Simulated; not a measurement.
# Ti3W2N5: a trial structure relaxed, part 2 of 3

Aim: relax a trial structure of Ti3W2N5 and see where it ends.

DFT PBE, scalar-relativistic, plane waves, PAW. Earlier steps stand in the parts before.

## 4. Coarse relaxation, continued

The end of the coarse run is made exact in the group found at a tolerance of 0.06 Å and reduced to its primitive cell.

input.yaml reads:

```yaml
crystal:
  lattice:
    - [2.8810471062, 0.0, 0.0]
    - [-1.4405235531, 2.4950599834, 0.0]
    - [0.0, 0.0, 13.9192057695]
  atoms:
    - { symbol: Ti, position: [0.3333333333, 0.6666666667, 0.8072662277] }
    - { symbol: Ti, position: [0.3333333333, 0.6666666667, 0.1927337723] }
    - { symbol: Ti, position: [0.3333333333, 0.6666666667, 0.0], spin: 0.2 }
    - { symbol: W, position: [0.3333333333, 0.6666666667, 0.3962846554] }
    - { symbol: W, position: [0.3333333333, 0.6666666667, 0.6037153446] }
    - { symbol: "N", position: [0.0, 0.0, 0.699200629] }
    - { symbol: "N", position: [0.0, 0.0, 0.9020243364] }
    - { symbol: "N", position: [0.0, 0.0, 0.0979756636] }
    - { symbol: "N", position: [0.0, 0.0, 0.300799371] }
    - { symbol: "N", position: [0.0, 0.0, 0.5] }
basis:
  ecutwfc: 420
kpoints:
  mp_grid: { grid: [6, 6, 2] }
hamiltonian:
  xc: pbe
scf:
  occupations: { method: gaussian, width: 0.1 }
  lower_state_search: "off"
output:
  forces: true
  stress: true
  eigenvalues: true
  populations: true
magnetization:
  spin_polarized: true
relax:
  adjacent_minimum: "off"
  f_tol: 0.04
  max_steps: 70
  cell: { stress_tol: 0.4 }
```

Launch:

```console
$ dft run input.yaml --threads 1 --pin off --max-ram 2560MiB --backend cpu --events-out ev --progress --plain --runs-dir out
```

What it wrote:

```text
Warning: RAYON_NUM_THREADS=1 ignored (pool sized by the plan → 1); use --threads N
Engine: dft, x86_64-unknown-linux-gnu
Pseudopotentials: kind: paw
Pseudopotential: Ti, paw, valence charge 12, recommended cutoff 420 eV (normal), Ti.paw
Pseudopotential: W, paw, valence charge 14, recommended cutoff 420 eV (normal), W.paw
Pseudopotential: N, paw, valence charge 5, recommended cutoff 420 eV (normal), N.paw
Functional definition: PBE
  parameter kappa = 0.804
  parameter beta = 0.06672455060314922
  exchange = pbe_x(kappa = kappa, mu = beta*pi^2/3)
  correlation = pbe_c(beta = beta)
Crystal: 10 atoms, lattice volume = 100.057 Å³
Basis set: ecut = 420 eV, 1943 PW (Γ), exchange–correlation on 40×40×192 points (8 copies of the dense FFT grid, shifted against one another)
Bands: 55, of which v1, the nominal top of the filled ones, is band 45 counted from 1 (44 counted from 0)
Symmetry: 12 space group operations
Space group: P-6m2 (ITA 187), of the structure as read, at distance tolerance 4.6e-5 Å
Magnetic group: BNS 187.209 (UNI 1439), of the structure as read, at distance tolerance 4.6e-5 Å
k-points: 14 of 72 (time reversal used)
Non-local potential: Ti, projectors of the file, l = 0: 3, l = 1: 2, l = 2: 3, l = 3: 1
Non-local potential: W, projectors of the file, l = 0: 3, l = 1: 2, l = 2: 2, l = 3: 1
Non-local potential: N, projectors of the file, l = 0: 2, l = 1: 2, l = 2: 1
PAW form: soft (Blöchl's): semilocal exchange-correlation on the pseudo side does not see the compensation charge
PAW one-centre angular grid: Ti, 590 points (default); XC on 64 Gauss nodes
PAW one-centre angular grid: W, 590 points (default); XC on 64 Gauss nodes
PAW one-centre angular grid: N, 110 points (default); XC on 64 Gauss nodes
Initial density: superposition of atomic densities (chi_scale 0.1, normalization cell, long waves of neutral atoms (reshape's long-wave potential 8.55 eV rms, cloud 2.31 Å wide))
Starting moments: Σ|m| = 0.2 μB on 1 of 10 sites
Initial wavefunctions: pseudopotential atomic-orbital guess
Functional: x = pbe(κ = 0.804, μ = 0.2195149727645171), c = pbe(β = 0.06672455060314922)
SCF iter   1: F=—  HF=-30213.557694 eV  |F-HF|=—  |Δ(HF+E_count)|=         —  Δρ=8.80e-2 (↑8.54e-2 ↓8.80e-2)  dr2=4.08e2  dr2_m=1.50e-2  M=0.041 μB ∫|m|=0.078 μB  β_m=0.30  ethr=3.10e-3  ⟨swp⟩=5.7  Hψ=5836  notcnv=0
preconditioner: auto → Kerker (q_TF=auto, 2.676 Å⁻¹)  [metal: Δε(μ)=0.065 eV  Ē_g=8.148 eV  σ=0.100 eV  W_gap=0.32  n_scr=40 (ndim 8)  ℏωp=26.0 eV  f_vac=0.000  D(μ)=4.95/eV (n_scr^D=54)]
spin=Collinear: Kerker preconditioning applied to the charge; magnetization (m = ρ↑ − ρ↓) channel mixes plain (no charge-response kernel on spin).
SCF iter   2: F=—  HF=-30204.018040 eV  |F-HF|=—  |Δ(HF+E_count)|=    9.54e0  Δρ=4.18e-2 (↑4.04e-2 ↓4.18e-2)  dr2=1.25e2  dr2_m=1.08e-2  M=0.024 μB ∫|m|=0.056 μB  β_m=0.30  ethr=3.10e-3  ⟨swp⟩=3.3  Hψ=3046  notcnv=0  defer=84
SCF iter   3: F=—  HF=-30200.103146 eV  |F-HF|=—  |Δ(HF+E_count)|=    3.91e0  Δρ=2.08e-2 (↑2.08e-2 ↓2.05e-2)  dr2=3.10e1  dr2_m=3.62e-3  M=0.084 μB ∫|m|=0.097 μB  β_m=0.30  ethr=3.10e-3  ⟨swp⟩=3.8  Hψ=2850  notcnv=0  defer=99
SCF iter   4: F=—  HF=-30199.055107 eV  |F-HF|=—  |Δ(HF+E_count)|=    1.05e0  Δρ=1.78e-2 (↑1.78e-2 ↓1.72e-2)  dr2=4.35e0  dr2_m=2.61e-3  M=0.051 μB ∫|m|=0.066 μB  β_m=0.30  ethr=3.10e-3  ⟨swp⟩=4.0  Hψ=2695  notcnv=0  defer=120
SCF iter   5: F=—  HF=-30198.544121 eV  |F-HF|=—  |Δ(HF+E_count)|=   5.11e-1  Δρ=9.32e-3 (↑8.89e-3 ↓9.32e-3)  dr2=1.11e0  dr2_m=1.34e-3  M=0.052 μB ∫|m|=0.064 μB  β_m=0.30  ethr=3.10e-3  ⟨swp⟩=3.4  Hψ=2574  notcnv=0  defer=113
SCF iter   6: F=—  HF=-30198.477919 eV  |F-HF|=—  |Δ(HF+E_count)|=   6.62e-2  Δρ=9.05e-3 (↑9.05e-3 ↓8.38e-3)  dr2=1.40e0  dr2_m=5.92e-4  M=0.069 μB ∫|m|=0.078 μB  β_m=0.30  ethr=1.25e-3  ⟨swp⟩=3.8  Hψ=1845  notcnv=0  defer=113
SCF iter   7: F=—  HF=-30198.481225 eV  |F-HF|=—  |Δ(HF+E_count)|=   3.31e-3  Δρ=5.41e-3 (↑4.66e-3 ↓5.41e-3)  dr2=1.65e0  dr2_m=4.85e-4  M=0.049 μB ∫|m|=0.061 μB  β_m=0.30  ethr=1.25e-3  ⟨swp⟩=4.4  Hψ=2463  notcnv=0  defer=107
SCF iter   8: F=—  HF=-30198.425805 eV  |F-HF|=—  |Δ(HF+E_count)|=   5.54e-2  Δρ=2.62e-3 (↑2.25e-3 ↓2.62e-3)  dr2=1.50e-1  dr2_m=2.37e-4  M=0.056 μB ∫|m|=0.065 μB  β_m=0.30  ethr=1.25e-3  ⟨swp⟩=3.1  Hψ=1733  notcnv=0  defer=106
SCF iter   9: F=—  HF=-30198.425415 eV  |F-HF|=—  |Δ(HF+E_count)|=   3.90e-4  Δρ=1.20e-3 (↑1.20e-3 ↓9.47e-4)  dr2=5.34e-3  dr2_m=1.24e-4  M=0.061 μB ∫|m|=0.068 μB  β_m=0.30  ethr=1.69e-4  ⟨swp⟩=2.9  Hψ=1947  notcnv=0  defer=95
SCF iter  10: F=—  HF=-30198.425452 eV  |F-HF|=—  |Δ(HF+E_count)|=   3.72e-5  Δρ=7.21e-4 (↑7.21e-4 ↓6.70e-4)  dr2=1.18e-2  dr2_m=6.80e-5  M=0.062 μB ∫|m|=0.070 μB  β_m=0.30  ethr=6.00e-6  ⟨swp⟩=2.2  Hψ=2102  notcnv=0  defer=94
Mixer restart at iter 10: flushing history
spin-set hold released at iteration 10 (site moments contracting): the magnetisation degrees of freedom join the quasi-Newton model from the next iteration; the mixer history was flushed
SCF iter  11: F=—  HF=-30198.425192 eV  |F-HF|=—  |Δ(HF+E_count)|=   2.61e-4  Δρ=4.26e-4 (↑4.10e-4 ↓4.26e-4)  dr2=1.63e-3  dr2_m=3.93e-5  M=0.063 μB ∫|m|=0.070 μB  β_m=0.42  ethr=6.00e-6  ⟨swp⟩=1.1  Hψ=1455  notcnv=0  defer=94
SCF iter  12: F=—  HF=-30198.425167 eV  |F-HF|=—  |Δ(HF+E_count)|=   2.44e-5  Δρ=2.43e-4 (↑2.43e-4 ↓2.27e-4)  dr2=4.68e-4  dr2_m=1.11e-5  M=0.064 μB ∫|m|=0.071 μB  β_m=0.55  ethr=1.84e-6  ⟨swp⟩=1.0  Hψ=1440  notcnv=0  defer=94
SCF iter  13: F=—  HF=-30198.425187 eV  |F-HF|=—  |Δ(HF+E_count)|=   2.01e-5  Δρ=1.07e-4 (↑9.06e-5 ↓1.07e-4)  dr2=7.07e-5  dr2_m=1.02e-6  M=0.067 μB ∫|m|=0.073 μB  β_m=0.59  ethr=5.26e-7  ⟨swp⟩=1.5  Hψ=1480  notcnv=0  defer=94
SCF iter  14: F=—  HF=-30198.425185 eV  |F-HF|=—  |Δ(HF+E_count)|=   2.49e-6  Δρ=8.62e-5 (↑8.46e-5 ↓8.62e-5)  dr2=8.86e-5  dr2_m=9.16e-7  M=0.069 μB ∫|m|=0.075 μB  β_m=0.59  ethr=7.95e-8  ⟨swp⟩=2.0  Hψ=1866  notcnv=0  defer=100
SCF iter  15: F=—  HF=-30198.425183 eV  |F-HF|=—  |Δ(HF+E_count)|=   1.78e-6  Δρ=3.99e-5 (↑3.22e-5 ↓3.99e-5)  dr2=2.42e-6  dr2_m=8.75e-7  M=0.071 μB ∫|m|=0.077 μB  β_m=0.71  ethr=7.95e-8  ⟨swp⟩=1.9  Hψ=1520  notcnv=0  defer=100
SCF iter  16: F=—  HF=-30198.425184 eV  |F-HF|=—  |Δ(HF+E_count)|=   1.43e-6  Δρ=3.57e-5 (↑3.57e-5 ↓1.80e-5)  dr2=6.29e-6  dr2_m=5.65e-7  M=0.073 μB ∫|m|=0.079 μB  β_m=0.71  ethr=2.71e-9  ⟨swp⟩=2.0  Hψ=2008  notcnv=0  defer=100
SCF iter  17: F=—  HF=-30198.425187 eV  |F-HF|=—  |Δ(HF+E_count)|=   2.28e-6  Δρ=2.76e-5 (↑1.79e-5 ↓2.76e-5)  dr2=1.93e-6  dr2_m=3.72e-7  M=0.078 μB ∫|m|=0.085 μB  β_m=0.77  ethr=2.71e-9  ⟨swp⟩=2.2  Hψ=2283  notcnv=0  defer=100
SCF iter  18: F=—  HF=-30198.425189 eV  |F-HF|=—  |Δ(HF+E_count)|=   2.03e-6  Δρ=3.51e-5 (↑1.53e-5 ↓3.51e-5)  dr2=1.25e-5  dr2_m=3.83e-7  M=0.082 μB ∫|m|=0.090 μB  β_m=0.81  ethr=2.17e-9  ⟨swp⟩=2.1  Hψ=2342  notcnv=0  defer=100  recentre
SCF iter  19: F=—  HF=-30198.425191 eV  |F-HF|=—  |Δ(HF+E_count)|=   1.94e-6  Δρ=3.45e-5 (↑1.53e-5 ↓3.45e-5)  dr2=1.14e-5  dr2_m=4.02e-7  M=0.087 μB ∫|m|=0.095 μB  β_m=0.30  ethr=2.17e-9  ⟨swp⟩=2.1  Hψ=2376  notcnv=0  defer=100
SCF iter  20: F=—  HF=-30198.425195 eV  |F-HF|=—  |Δ(HF+E_count)|=   4.65e-6  Δρ=2.92e-5 (↑2.11e-5 ↓2.92e-5)  dr2=7.98e-7  dr2_m=5.49e-7  M=0.098 μB ∫|m|=0.107 μB  β_m=0.80  ethr=2.17e-9  ⟨swp⟩=3.0  Hψ=2941  notcnv=0  defer=100
SCF iter  21: F=—  HF=-30198.425201 eV  |F-HF|=—  |Δ(HF+E_count)|=   5.69e-6  Δρ=2.95e-5 (↑2.23e-5 ↓2.95e-5)  dr2=2.81e-6  dr2_m=5.94e-7  M=0.110 μB ∫|m|=0.121 μB  β_m=0.35  ethr=8.96e-10  ⟨swp⟩=3.4  Hψ=3077  notcnv=0  defer=100  recentre
SCF iter  22: F=—  HF=-30198.425202 eV  |F-HF|=—  |Δ(HF+E_count)|=   6.91e-7  Δρ=2.18e-5 (↑1.78e-5 ↓2.18e-5)  dr2=3.15e-7  dr2_m=3.35e-7  M=0.108 μB ∫|m|=0.118 μB  β_m=0.67  ethr=8.96e-10  ⟨swp⟩=2.8  Hψ=2371  notcnv=0  defer=100
SCF iter  23: F=—  HF=-30198.425211 eV  |F-HF|=—  |Δ(HF+E_count)|=   9.39e-6  Δρ=2.14e-5 (↑1.55e-5 ↓2.14e-5)  dr2=1.61e-6  dr2_m=2.74e-7  M=0.128 μB ∫|m|=0.140 μB  β_m=0.23  ethr=3.54e-10  ⟨swp⟩=4.1  Hψ=3720  notcnv=0  defer=100  recentre
SCF iter  24: F=—  HF=-30198.425212 eV  |F-HF|=—  |Δ(HF+E_count)|=   9.61e-7  Δρ=2.06e-5 (↑2.06e-5 ↓1.41e-5)  dr2=1.61e-6  dr2_m=2.58e-7  M=0.127 μB ∫|m|=0.139 μB  β_m=0.12  ethr=3.54e-10  ⟨swp⟩=3.0  Hψ=2784  notcnv=0  defer=100
SCF iter  25: F=—  HF=-30198.425216 eV  |F-HF|=—  |Δ(HF+E_count)|=   4.40e-6  Δρ=1.98e-5 (↑1.98e-5 ↓1.34e-5)  dr2=3.25e-6  dr2_m=2.07e-7  M=0.138 μB ∫|m|=0.151 μB  β_m=0.07  ethr=3.54e-10  ⟨swp⟩=3.7  Hψ=3185  notcnv=0  defer=100
SCF iter  26: F=—  HF=-30198.425220 eV  |F-HF|=—  |Δ(HF+E_count)|=   3.50e-6  Δρ=1.14e-5 (↑1.14e-5 ↓1.08e-5)  dr2=6.43e-7  dr2_m=5.69e-8  M=0.152 μB ∫|m|=0.166 μB  β_m=0.35  ethr=3.54e-10  ⟨swp⟩=3.9  Hψ=3300  notcnv=0  defer=100
SCF iter  27: F=—  HF=-30198.425215 eV  |F-HF|=—  |Δ(HF+E_count)|=   4.73e-6  Δρ=3.60e-5 (↑3.60e-5 ↓2.54e-5)  dr2=1.83e-5  dr2_m=4.36e-7  M=0.187 μB ∫|m|=0.205 μB  β_m=0.46  ethr=3.54e-10  ⟨swp⟩=4.4  Hψ=4114  notcnv=0  defer=100  recentre
SCF iter  28: F=—  HF=-30198.425220 eV  |F-HF|=—  |Δ(HF+E_count)|=   4.37e-6  Δρ=1.87e-5 (↑1.87e-5 ↓1.27e-5)  dr2=5.38e-6  dr2_m=9.31e-8  M=0.174 μB ∫|m|=0.191 μB  β_m=0.73  ethr=3.54e-10  ⟨swp⟩=3.9  Hψ=3209  notcnv=0  defer=100
SCF iter  29: F=—  HF=-30198.425220 eV  |F-HF|=—  |Δ(HF+E_count)|=   7.09e-7  Δρ=1.06e-5 (↑1.06e-5 ↓6.11e-6)  dr2=1.64e-6  dr2_m=2.44e-8  M=0.170 μB ∫|m|=0.186 μB  β_m=0.78  ethr=3.54e-10  ⟨swp⟩=3.1  Hψ=2997  notcnv=0  defer=100
SCF iter  30: F=—  HF=-30198.425220 eV  |F-HF|=—  |Δ(HF+E_count)|=   4.13e-8  Δρ=9.02e-6 (↑9.02e-6 ↓5.33e-6)  dr2=1.17e-6  dr2_m=2.66e-8  M=0.170 μB ∫|m|=0.186 μB  β_m=0.62  ethr=3.54e-10  ⟨swp⟩=1.2  Hψ=1445  notcnv=0  defer=100
iter 31 did not close the SCF: its close was put off for a magnetic moment that had not settled (scf_convergence_deferred on its scf_iter line)
SCF iter  31: F=-30198.425221 eV  HF=-30198.425221 eV  |F-HF|=6.80e-8  |Δ(HF+E_count)|=   5.09e-7  Δρ=1.98e-6 (↑1.98e-6 ↓8.30e-7)  dr2=7.02e-8  dr2_m=7.83e-10  M=0.164 μB ∫|m|=0.179 μB  β_m=0.54  ethr=1.12e-10  ⟨swp⟩=12.9  Hψ=8502  notcnv=0
iter 32 did not close the SCF: its close was put off for a magnetic moment that had not settled (scf_convergence_deferred on its scf_iter line)
SCF iter  32: F=-30198.425221 eV  HF=-30198.425221 eV  |F-HF|=1.79e-8  |Δ(HF+E_count)|=   1.22e-8  Δρ=1.16e-6 (↑1.16e-6 ↓3.60e-7)  dr2=1.86e-8  dr2_m=3.24e-10  M=0.163 μB ∫|m|=0.179 μB  β_m=0.53  ethr=7.89e-11  ⟨swp⟩=2.0  Hψ=5027  notcnv=0
SCF iter  33: F=-30198.425221 eV  HF=-30198.425221 eV  |F-HF|=2.91e-11  |Δ(HF+E_count)|=   7.28e-9  Δρ=3.82e-7 (↑3.82e-7 ↓2.90e-7)  dr2=2.32e-10  dr2_m=7.26e-11  M=0.162 μB ∫|m|=0.178 μB  ethr=2.09e-11  ⟨swp⟩=1.6  Hψ=4683  notcnv=0
SCF 1 converged in 33 iterations: F = -30198.425221 eV  dr2 = 2.32e-10
relax step   1: F+E_penalty+E_count = -30198.42522076 eV  Δ(F+E_penalty+E_count) = +0.000e0 eV  max|allowed force component| = 1.596e-1 eV/Å  Δτ_max = 0.0000 Å  P = +0.121 GPa  Ω = 100.057 Å³  (33 SCF iters, dr2 threshold 1.00e-7 eV, accepted)
[... 24 lines left out ...]
relax step   2: F+E_penalty+E_count = -30198.42622692 eV  Δ(F+E_penalty+E_count) = -1.006e-3 eV  max|allowed force component| = 3.976e-2 eV/Å  Δτ_max = 0.0077 Å  P = +0.023 GPa  Ω = 100.144 Å³  energy of the carried Pulay correction = -2.609e-4 eV  (12 SCF iters, dr2 threshold 1.00e-6 eV, accepted)
[... 17 lines left out ...]
relax step   3: F+E_penalty+E_count = -30198.42644199 eV  Δ(F+E_penalty+E_count) = -2.151e-4 eV  max|allowed force component| = 3.974e-2 eV/Å  Δτ_max = 0.0000 Å  P = +0.027 GPa  Ω = 100.144 Å³  stress off target by 2.65e-1 GPa  SCF on the basis re-selected at this cell (its energy is not comparable with the rows above)  (8 SCF iters)
basis re-selected at this cell: Δ(F+E_penalty+E_count) = -2.151e-4 eV, ΔP = +0.004 GPa vs the last step (what re-selecting the basis moved, of the pressure what is left beyond the Pulay correction that the steps carried, after the strain that the cell walked since its last selection, with what the two solves' SCF thresholds leave and, on support functions, any second-order correction that the steps lacked; it is no measure of the basis error at this ecutwfc). This SCF's stress stands 2.65e-1 GPa from its target on what of the cell is left free (relax.cell.stress_tol is 4.00e-1 GPa) and its largest allowed force component is 3.97e-2 eV/Å (relax.f_tol is 4.00e-2 eV/Å): within both
SCF converged after 8 iterations
Magnetization: 0.1693 μB (44.5847 up, 44.4153 down)
Absolute magnetization: 0.1855 μB (∫|ρ↑−ρ↓|, with the PAW one-centre terms)
Spin contamination: 0.0061 ħ² per cell (⟨S²⟩ above its minimum at these occupations)
Per-site moments (μB) at R_I (Å): [(0.014106723405755238, 0.8764577736611442), (0.014106723405755233, 0.8764577736611433), (0.0668847430246768, 0.8875366910056663), (0.0027506195375874808, 0.8790220173919482), (0.002750619537587504, 0.8790220173919489), (-0.0005576450595865222, 0.8790220173919489), (-0.0022389446551406966, 0.8764577736611442), (-0.0022389446551407226, 0.8764577736611433), (-0.0005576450595865043, 0.8790220173919482), (-0.00017781320889091599, 0.9064067912328126)]
Free energy (F): -30198.426442 eV
Harris-Foulkes:  -30198.426442 eV  (|F-HF|=7.49e-10)
Internal energy: -30198.394422 eV  (E = F + TS)
E sigma→0 (E₀):  -30198.410432 eV
Entropy (-TS):   -0.032020 eV (-3.202 meV/atom)
Fermi energy:    18.613476 eV
--- Per-component energies (eV) ---
  E_band       = -406.185717
  E_kinetic    = 2385.377685
  E_local      = -3959.911511  (includes V_loc(G=0)·N_el)
  E_nonlocal   = 246.274893
  E_hartree    = 1506.689321
  E_xc         = -1134.040630
  E_vxc        = -1235.608701  (∫ρ·V_xc dr)
  E_paw        = -20902.217974  (= ΣΔE_a)
  E_vpaw       = -855.697729  (= ΣTr[D̂ρ^β])
  E_aug_tail   = 0.000750  (compensation charges beyond the density's cutoff)
  E_ewald      = -8340.566956
  E_smearing   = -0.032020  (= −TS)
  E_closure    = 0.000000  (closes the sum)
  Σ components = -30198.426442   (vs F -30198.426442, Δ=0.00e0)
--- Forces (eV/Å), atoms counted from 1 ---
  atom   1  Ti    -0.00000000    -0.00000000    -0.03532200
  atom   2  Ti     0.00000000    -0.00000000     0.03532200
  atom   3  Ti     0.00000000    -0.00000000     0.00000000
  atom   4  W      0.00000000    -0.00000000    -0.03973582
  atom   5  W     -0.00000000    -0.00000000     0.03973582
  atom   6  N     -0.00000000    -0.00000000    -0.01217845
  atom   7  N     -0.00000000    -0.00000000     0.01782792
  atom   8  N     -0.00000000    -0.00000000    -0.01782792
  atom   9  N     -0.00000000    -0.00000000     0.01217845
  atom  10  N      0.00000000    -0.00000000     0.00000000
  max |Σ_I F_I| component: 1.61e-15 eV/Å
--- Stress (GPa, compression-positive) ---
       -0.092096       0.000000      -0.000000
        0.000000      -0.092096      -0.000000
       -0.000000      -0.000000       0.265022
  P = ⅓ Tr σ = 0.0269 GPa (0.269 kbar)
--- Band table (eV; the first three rows and the last of 28) ---
  k-point 0 ↑: bands = ["-57.2470", "-57.2283", "-38.2978", "-38.2505", "-38.2168", "-21.9218", "-21.5612", "-21.0924", "-21.0924", "-21.0614", "-21.0614", "-14.8819", "-14.6383", "-14.3198", "-14.3198", "-14.2469", "-14.2248", "-14.2248", "-14.2157", "-14.2157", "-0.3797", "1.4131", "2.1525", "3.1807", "4.1342", "8.7069", "10.5741", "12.5378", "12.5378", "12.5624", "13.4135", "13.7195", "13.7195", "13.9936", "13.9936", "15.4744", "15.5925", "15.7711", "15.7711", "16.1999", "16.1999", "17.3495", "17.3495", "17.9193", "18.0209", "18.8419", "18.8419", "19.5635", "19.5635", "19.6973", "19.6973", "20.0648", "20.4958", "20.5245", "20.5245"]
[... 3 lines left out ...]
--- Relaxed structure (2 steps of the walk, 2 accepted, 1 SCFs on fresh bases) ---
  F+E_penalty+E_count = -30198.42644199 eV   max|allowed force component| = 3.974e-2 eV/Å   (the final SCF, on the basis selected at the relaxed cell)
  cell:  # Å, volume = 100.1444 Å³
    - [2.8853911881056495, 0.0, 0.0]
    - [-1.4426955940528248, 2.4988220687552563, 0.0]
    - [0.0, 0.0, 13.889502751817666]
  atoms:
    - { symbol: Ti, position: [0.33333333333333326, 0.6666666666666665, 0.8070080531127283] }
    - { symbol: Ti, position: [0.33333333333333326, 0.6666666666666665, 0.1929919468872717] }
    - { symbol: Ti, position: [0.33333333333333326, 0.6666666666666665, -1.2462805024249033e-20] }
    - { symbol: W, position: [0.33333333333333326, 0.6666666666666665, 0.396836187995699] }
    - { symbol: W, position: [0.33333333333333326, 0.6666666666666665, 0.6031638120043009] }
    - { symbol: N, position: [-3.0814879110195774e-33, -3.700743415524894e-17, 0.6988367276667133] }
    - { symbol: N, position: [0.0, -3.700743415524894e-17, 0.9019616015580944] }
    - { symbol: N, position: [0.0, -3.700743415524894e-17, 0.0980383984419058] }
    - { symbol: N, position: [-3.0814879110195774e-33, -3.700743415524894e-17, 0.3011632723332867] }
    - { symbol: N, position: [-3.0814879110195774e-33, -3.700743415524894e-17, 0.5] }
--- Löwdin populations: 10 sites ---
  site symbol       q [e]    m [muB]
     0     Ti     11.2681     0.0247
     1     Ti     11.2681     0.0247
     2     Ti     11.1826     0.1139
     3      W     13.1354     0.0047
     4      W     13.1354     0.0047
     5      N      5.7055    -0.0007
     6      N      5.7364    -0.0030
     7      N      5.7364    -0.0030
     8      N      5.7055    -0.0007
     9      N      5.6970    -0.0003
  spilling = 0.004826 (of n_electrons = 89.000000)
```

It took 2.8 min on 1 thread of Intel Xeon at 2.50GHz (Skylake/Cascade Lake), shared host; peak memory 0.48 GiB.

The steps of the relaxation:

| step | E - E(step 1) (eV/cell) | largest force component (eV/Å) | pressure (GPa) | volume (Å³) |
| --- | --- | --- | --- | --- |
| 1 | 0.0000 | 0.1596 | 0.12 | 100.06 |
| 2 | -0.0010 | 0.0398 | 0.02 | 100.14 |
| 3 | -0.0012 | 0.0397 | 0.03 | 100.14 |

Step 1 is the start. Step 3 repeats the geometry before it on a plane-wave basis chosen anew for that cell, so its energy need not be comparable with the rows above.

|  | before | after | change |
| --- | --- | --- | --- |
| a (Å) | 2.881 | 2.885 | +0.2 % |
| b (Å) | 2.881 | 2.885 | +0.2 % |
| c (Å) | 13.919 | 13.890 | -0.2 % |
| volume (Å³/atom) | 10.01 | 10.01 | +0.1 % |
| shortest distance (Å) | 2.123 | 2.125 | +0.1 % |
| space group (0.01 Å) | P-6m2 | P-6m2 | same |

The run keeps the 12 symmetry operations of the start, so it could not have lowered the symmetry.

Site by site:

| atom | moment in the atom's sphere (μB) | Löwdin electrons |
| --- | --- | --- |
| Ti1 | 0.01 | 11.27 |
| Ti2 | 0.01 | 11.27 |
| Ti3 | 0.07 | 11.18 |
| W4 | 0.00 | 13.14 |
| W5 | 0.00 | 13.14 |
| N6 | 0.00 | 5.71 |
| N7 | 0.00 | 5.74 |
| N8 | 0.00 | 5.74 |
| N9 | 0.00 | 5.71 |
| N10 | 0.00 | 5.70 |

The Löwdin counts miss 0.43 of the 89 electrons, which the atomic orbitals do not span, so they are no charges.

(Continued in part 3 of 3.)
